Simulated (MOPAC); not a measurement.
# C3H9FOSSn (SMILES C[O][Sn]([CH3])([F])[S]C): PM6-DH+

What is the adiabatic ionisation energy of C3H9FOSSn at PM6-DH+? 

The results are computed with MOPAC 23.2.5.

21 further runs of the same task are left out: 2 that didn't finish, 19 set aside as unsound or not needed.

### 1 Starting point

C3H9FOSSn: 16 atoms, total charge 0, spin state singlet. As SMILES, `C[O][Sn]([CH3])([F])[S]C`. All atoms were displaced at random from a relaxed shape. The run starts from this shape.

Bond lengths: C1–O2 1.430 Å, O2–Sn3 1.963 Å, Sn3–C4 2.114 Å, Sn3–F5 1.920 Å, Sn3–S6 2.387 Å, S6–C7 1.810 Å, C1–H8 1.108 Å, C1–H9 1.092 Å, C1–H10 1.087 Å, C4–H11 1.064 Å, C4–H12 1.094 Å, C4–H13 1.085 Å, C7–H14 1.087 Å, C7–H15 1.083 Å, C7–H16 1.070 Å. Some angles: C1–O2–Sn3 121.1°, O2–Sn3–C4 106.5°, O2–Sn3–F5 106.9°, O2–Sn3–S6 107.4°, C4–Sn3–F5 108.5°, C4–Sn3–S6 122.5°, F5–Sn3–S6 104.2°, Sn3–S6–C7 98.7°, O2–C1–H8 112.2°, O2–C1–H9 111.2°.

### 2 A structure relaxation at PM6-DH+

input.mop reads:

```
PM6-DH+ PRECISE GRADIENTS CYCLES=300 GNORM=0.02 DISP AUX(PRECISION=6) T=10M THREADS=1
job C3H9FOSSn

C -0.994526 1 1.982420 1 1.031248 1
O -1.246544 1 0.669535 1 0.524614 1
Sn -0.264677 1 -0.022678 1 -1.027875 1
C -1.108479 1 -1.907557 1 -1.480973 1
F -0.618755 1 1.170040 1 -2.489599 1
S 2.063709 1 0.268479 1 -0.587517 1
C 2.131836 1 -0.510716 1 1.044480 1
H 0.088787 1 2.207342 1 1.088579 1
H -1.461133 1 2.744967 1 0.403435 1
H -1.419818 1 2.041090 1 2.029966 1
H -2.101992 1 -1.756582 1 -1.830566 1
H -0.482638 1 -2.402533 1 -2.229243 1
H -1.113369 1 -2.510372 1 -0.578537 1
H 3.120492 1 -0.289162 1 1.437168 1
H 1.402021 1 -0.097292 1 1.729672 1
H 2.008188 1 -1.570063 1 0.956461 1
```

Run with:

```bash
$ mopac input.mop
```

input.out:

```text
MOPAC v23.2.5
PM6-DH+ CALCULATION RESULTS
[...]
 *  GNORM      - EXIT WHEN GRADIENT NORM DROPS BELOW 0.020
[...]
           Empirical Formula: C3 H9 O Sn F S  =    16 atoms
      MOLECULAR POINT GROUP   :   C1
[...]
          *                 WARNING                   *
          *                                           *
[...]
          *              END OF WARNING               *
          *                                           *
[...]
 CYCLE:     1 TIME:   0.016 TIME LEFT: 10.00M  GRAD.:    64.685 HEAT: -121.4909
[...]
 CYCLE:   134 TIME:   0.008 TIME LEFT:  9.98M  GRAD.:     0.013 HEAT: -125.3090
[...]
     SCF FIELD WAS ACHIEVED
[...]
                              SUM =       -125.30904 KCAL/MOL = FINAL HEAT OF FORMATION
          TOTAL ENERGY            =      -1502.54211 EV
          ELECTRONIC ENERGY       =      -5375.74659 EV
          CORE-CORE REPULSION     =       3873.20448 EV
          COSMO AREA              =        177.01 SQUARE ANGSTROMS
          COSMO VOLUME            =        180.36 CUBIC ANGSTROMS
          GRADIENT NORM           =          0.01313          =       0.00328 PER ATOM
          IONIZATION POTENTIAL    =          9.279502 EV
          HOMO LUMO ENERGIES (EV) =         -9.280 -0.984
          NO. OF FILLED LEVELS    =         22
          MOLECULAR WEIGHT        =        230.8519         POINT GROUP:  C1
[...]
                             CARTESIAN COORDINATES
   1    C       -1.145824926     1.936492650     0.986014905
   2    O       -0.971853890     0.552771988     0.736928968
   3   Sn       -0.256354948    -0.071484142    -1.007136477
   4    C       -1.234868035    -1.814365351    -1.671491652
   5    F       -0.626204071     1.392012060    -2.288689795
   6    S        2.133211431    -0.187469011    -0.704356243
   7    C        2.253386988    -0.210021074     1.108625373
   8    H       -0.192922887     2.471153804     0.903197861
   9    H       -1.893211249     2.359246943     0.304026050
  10    H       -1.515767272     1.982325250     2.020825689
  11    H       -1.746172184    -1.633622825    -2.616988503
  12    H       -0.533573503    -2.633378079    -1.821173945
  13    H       -1.980557157    -2.136224287    -0.944766781
[...]
              NET ATOMIC CHARGES AND DIPOLE CONTRIBUTIONS
  ATOM NO.   TYPE          CHARGE      No. of ELECS.   s-Pop       p-Pop       d-Pop
    1          C          -0.123093        4.1231     1.08677     3.03632
    2          O          -0.740469        6.7405     1.83042     4.91005
    3         Sn           1.687608        2.3124     1.03955     1.27284
    4          C          -0.839358        4.8394     1.11668     3.72268
    5          F          -0.577968        7.5780     1.97842     5.59955
    6          S          -0.454088        6.4541     1.94537     4.39236     0.11636
    7          C          -0.454459        4.4545     1.09906     3.35540
    8          H           0.117048        0.8830     0.88295
    9          H           0.124176        0.8758     0.87582
   10          H           0.143015        0.8570     0.85698
   11          H           0.197065        0.8029     0.80294
   12          H           0.194188        0.8058     0.80581
[...]
 DIPOLE           X         Y         Z       TOTAL
 POINT-CHG.    -1.249    -1.737     1.644     2.698
 HYBRID         0.519     0.078     0.186     0.557
 SUM           -0.730    -1.658     1.830     2.575
[...]
 * JOB ENDED NORMALLY *
[...]
```

Run time: 1.8 s. Hardware: 1 thread of Arm Neoverse N1, shared host.

The path in brief:

| step | energy from the first frame kept (eV) | largest force (eV/Å) |
| --- | --- | --- |
| 0 | 0.0000 | 1.4383 |
| 6 | -0.1253 | 0.3228 |
| 12 | -0.1333 | 0.0687 |
| 18 | -0.1413 | 0.1373 |
| 24 | -0.1485 | 0.0314 |
| 30 | -0.1502 | 0.0261 |
| 36 | -0.1515 | 0.0488 |
| 42 | -0.1537 | 0.0248 |
| 48 | -0.1551 | 0.0488 |
| 54 | -0.1566 | 0.0222 |
| 60 | -0.1579 | 0.0210 |
| 66 | -0.1596 | 0.0249 |
| 72 | -0.1600 | 0.0226 |
| 78 | -0.1625 | 0.0284 |
| 84 | -0.1628 | 0.0094 |
| 90 | -0.1631 | 0.0181 |
| 96 | -0.1634 | 0.0115 |
| 102 | -0.1635 | 0.0122 |
| 108 | -0.1649 | 0.0335 |
| 114 | -0.1655 | 0.0169 |
| 120 | -0.1655 | 0.0025 |
| 126 | -0.1656 | 0.0043 |
| 132 | -0.1656 | 0.0006 |
| 133 | -0.1656 | 0.0002 |

After the run. Bond lengths: C1–O2 1.417 Å, O2–Sn3 1.986 Å, Sn3–C4 2.106 Å, Sn3–F5 1.980 Å, Sn3–S6 2.411 Å, S6–C7 1.817 Å, C1–H8 1.096 Å, C1–H9 1.097 Å, C1–H10 1.100 Å, C4–H11 1.090 Å, C4–H12 1.089 Å, C4–H13 1.090 Å, C7–H14 1.098 Å, C7–H15 1.097 Å, C7–H16 1.096 Å. Some angles: C1–O2–Sn3 120.4°, O2–Sn3–C4 111.7°, O2–Sn3–F5 105.6°, O2–Sn3–S6 105.2°, C4–Sn3–F5 108.7°, C4–Sn3–S6 117.4°, F5–Sn3–S6 107.6°, Sn3–S6–C7 101.0°, O2–C1–H8 110.9°, O2–C1–H9 110.5°.

### 3 The doublet cation: a structure relaxation at PM6-DH+

mol.mop reads:

```
PM6-DH+ DISP GNORM=0.05 CHARGE=1 DOUBLET CYCLES=300 AUX(PRECISION=9) THREADS=1
C3H9FOSSn

C -1.145825 1 1.936493 1 0.986015 1
O -0.971854 1 0.552772 1 0.736929 1
Sn -0.256355 1 -0.071484 1 -1.007136 1
C -1.234868 1 -1.814365 1 -1.671492 1
F -0.626204 1 1.392012 1 -2.288690 1
S 2.133211 1 -0.187469 1 -0.704356 1
C 2.253387 1 -0.210021 1 1.108625 1
H -0.192923 1 2.471154 1 0.903198 1
H -1.893211 1 2.359247 1 0.304026 1
H -1.515767 1 1.982325 1 2.020826 1
H -1.746172 1 -1.633623 1 -2.616989 1
H -0.533574 1 -2.633378 1 -1.821174 1
H -1.980557 1 -2.136224 1 -0.944767 1
H 3.236866 1 0.190246 1 1.388561 1
H 1.484256 1 0.404189 1 1.594004 1
H 2.176236 1 -1.235087 1 1.487388 1
```

Run with:

```bash
$ mopac mol.mop
```

mol.out (excerpt; [...] marks lines left out):

```text
MOPAC v23.2.5
PM6-DH+ CALCULATION RESULTS
[...]
 *  GNORM      - EXIT WHEN GRADIENT NORM DROPS BELOW 0.050
[...]
           Empirical Formula: C3 H9 O Sn F S  =    16 atoms
      MOLECULAR POINT GROUP   :   C1
[...]
 CYCLE:     1 TIME:   0.031 TIME LEFT:  2.00D  GRAD.:    98.048 HEAT:  77.50779
[...]
 CYCLE:   170 TIME:   0.008 TIME LEFT:  2.00D  GRAD.:     0.043 HEAT:  67.43809
[...]
     SCF FIELD WAS ACHIEVED
[...]
                              SUM =         67.43809 KCAL/MOL = FINAL HEAT OF FORMATION
          TOTAL ENERGY            =      -1494.18854 EV
          ELECTRONIC ENERGY       =      -5393.55936 EV
          CORE-CORE REPULSION     =       3899.37082 EV
          COSMO AREA              =        176.67 SQUARE ANGSTROMS
          COSMO VOLUME            =        180.09 CUBIC ANGSTROMS
          GRADIENT NORM           =          0.04332          =       0.01083 PER ATOM
          IONIZATION POTENTIAL    =         14.512399 EV
          ALPHA SOMO LUMO (EV)    =        -14.738 -5.464
          BETA  SOMO LUMO (EV)    =        -14.512 -7.343
          NO. OF ALPHA ELECTRONS  =         22
          NO. OF BETA  ELECTRONS  =         21
          MOLECULAR WEIGHT        =        230.8519         POINT GROUP:  C1
[...]
                             CARTESIAN COORDINATES
[...]
              NET ATOMIC CHARGES AND DIPOLE CONTRIBUTIONS
  ATOM NO.   TYPE          CHARGE      No. of ELECS.   s-Pop       p-Pop       d-Pop
    1          C          -0.122479        4.1225     1.09736     3.02512
    2          O          -0.749796        6.7498     1.80695     4.94284
    3         Sn           1.754633        2.2454     1.02127     1.22410
    4          C          -0.841194        4.8412     1.11999     3.72121
    5          F          -0.523605        7.5236     1.97797     5.54564
    6          S           0.249268        5.7507     1.92274     3.66391     0.16408
    7          C          -0.644372        4.6444     1.10949     3.53488
    8          H           0.137245        0.8628     0.86276
    9          H           0.138074        0.8619     0.86193
   10          H           0.170548        0.8295     0.82945
   11          H           0.228100        0.7719     0.77190
   12          H           0.219619        0.7804     0.78038
[...]
                    (S**2)  =    0.758987
[...]
 * JOB ENDED NORMALLY *
[...]
```

It took 2.2 s on 1 thread of Arm Neoverse N1, shared host.

Steps, from the record of the run:

| step | energy from the first frame kept (eV) | largest force (eV/Å) |
| --- | --- | --- |
| 0 | 0.0000 | 2.8863 |
| 7 | -0.3527 | 1.0470 |
| 14 | -0.4058 | 0.0642 |
| 21 | -0.4126 | 0.0693 |
| 28 | -0.4162 | 0.0308 |
| 35 | -0.4188 | 0.0464 |
| 42 | -0.4245 | 0.1252 |
| 49 | -0.4271 | 0.0209 |
| 56 | -0.4288 | 0.0370 |
| 63 | -0.4291 | 0.0497 |
| 70 | -0.4301 | 0.0323 |
| 77 | -0.4331 | 0.1126 |
| 84 | -0.4340 | 0.0167 |
| 91 | -0.4343 | 0.0192 |
| 98 | -0.4352 | 0.0110 |
| 105 | -0.4355 | 0.0066 |
| 112 | -0.4360 | 0.0139 |
| 119 | -0.4363 | 0.0037 |
| 126 | -0.4364 | 0.0160 |
| 133 | -0.4364 | 0.0038 |
| 140 | -0.4365 | 0.0051 |
| 147 | -0.4365 | 0.0017 |
| 154 | -0.4366 | 0.0097 |
| 161 | -0.4366 | 0.0059 |
| 168 | -0.4367 | 0.0016 |
| 169 | -0.4367 | 0.0008 |

After the run. Bond lengths: C1–O2 1.427 Å, O2–Sn3 1.912 Å, Sn3–C4 2.075 Å, Sn3–F5 1.957 Å, Sn3–S6 2.536 Å, S6–C7 1.731 Å, C1–H8 1.096 Å, C1–H9 1.096 Å, C1–H10 1.103 Å, C4–H11 1.099 Å, C4–H12 1.095 Å, C4–H13 1.097 Å, C7–H14 1.117 Å, C7–H15 1.118 Å, C7–H16 1.113 Å. Some angles: C1–O2–Sn3 125.3°, O2–Sn3–C4 123.2°, O2–Sn3–F5 109.0°, O2–Sn3–S6 90.6°, C4–Sn3–F5 118.9°, C4–Sn3–S6 111.8°, F5–Sn3–S6 96.0°, Sn3–S6–C7 103.5°, O2–C1–H8 110.6°, O2–C1–H9 110.2°.

### 4 Outcome

At PM6-DH+:

```
                                                               quantity            value
                                run 1, PM6-DH+: total energy at the end     -55.21740 Eh
                                          run 1, PM6-DH+: dipole moment           2.58 D
                                            run 1, PM6-DH+: HOMO energy         -9.28 eV
                                            run 1, PM6-DH+: LUMO energy         -0.98 eV
                                          run 1, PM6-DH+: HOMO–LUMO gap          8.30 eV
                                      run 1, PM6-DH+: dispersion energy     -6.20 kJ/mol
                                      run 1, PM6-DH+: heat of formation  -125.3 kcal/mol
                                doublet cation: total energy at the end     -54.91042 Eh
                             doublet cation: HOMO energy (over α and β)        -14.51 eV
                             doublet cation: LUMO energy (over α and β)         -7.34 eV
                                      doublet cation: dispersion energy     -5.74 kJ/mol
                                      doublet cation: heat of formation    67.4 kcal/mol
                                                   doublet cation: ⟨S²⟩            0.759
adiabatic ionisation energy (to the doublet cation, no zero-point term)         8.358 eV
```

What this shows: The adiabatic ionisation energy (to the doublet cation, no zero-point term) is 8.36 eV (806 kJ/mol). The optimisation (run 1, PM6-DH+) took 133 steps and changed the energy by -0.166 eV. The optimisation (doublet cation) took 169 steps and changed the energy by -0.437 eV.
